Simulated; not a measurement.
C₃H₅BO, SMILES CB1C=CO1: vertical spin-state energies, run with the program's Python interface.

`spin.py`
```python
# -*- coding: utf-8 -*-
"""Gap between spin states of C3H5BO at one geometry."""

import dft as az

mol = (
    az.Crystal.molecule()
    .atom("C", (-1.5933, -0.4613, -0.2218))
    .atom("B", (-0.1175, 0.0021, -0.2373))
    .atom("C", (1.0329, -0.0987, 0.69))
    .atom("C", (1.8759, 0.6929, -0.1166))
    .atom("O", (0.74, 0.8682, -1.0424))
    .atom("H", (-2.235, 0.3656, 0.3054))
    .atom("H", (-1.9782, -0.494, -1.2748))
    .atom("H", (-1.7162, -1.3798, 0.2663))
    .atom("H", (1.2506, -0.5886, 1.6848))
    .atom("H", (2.824, 1.0425, -0.0507))
)

calc = (
    mol.calculation()
    .basis(gaussian="STO-3G")  # atom-centred Gaussian functions
    .functional("b3lyp")
    .accuracy("high")  # preset for grids and thresholds
)
found = {}
for unpaired in [0, 2]:
    r = calc.spin("collinear", total=unpaired).run(threads=1, backend="cpu").report
    s = unpaired / 2
    found[unpaired] = r["free_energy_ev"]
    print(f"2S+1 = {unpaired + 1}: E = {found[unpaired]:.5f} eV, <S^2> = {abs(r['mean_field']['state']['spin_squared']):.3f} (pure state {s * (s + 1):.2f})")
lowest = min(found, key=found.get)
for unpaired, e in found.items():
    print(f"multiplicity {unpaired + 1}: {(e - found[lowest]):.3f} eV above the lowest")
```

Which spin state is lowest at this geometry, and how far above lie the others?

In order: multiplicity 1 (+0.00 eV) and multiplicity 3 (+1.33 eV), all at the one geometry.

What the script printed:

```console
$ python spin.py
2S+1 = 1: E = -5838.30179 eV, <S^2> = 0.000 (pure state 0.00)
2S+1 = 3: E = -5836.96689 eV, <S^2> = 2.003 (pure state 2.00)
multiplicity 1: 0.000 eV above the lowest
multiplicity 3: 1.335 eV above the lowest
```

Caveats:
- The settings weren't tested for convergence.
- The geometry is a force-field or estimated start, not a minimum of this method, and the basis set is short of its limit. All parts are taken at fixed geometry, without zero-point energy.
- b3lyp holds the VWN-RPA fit, as in Gaussian; the form of ORCA and Turbomole is b3lyp5.
- Finished in 6.9 s on 1 thread of AMD EPYC 9R45 96-Core Processor (Zen 5) (shared host), peak memory 0.26 GiB.

(A comment or docstring line of the script was reworded after the run, the code is as it ran; lines on the test bed's own set-up are left out of the output.)
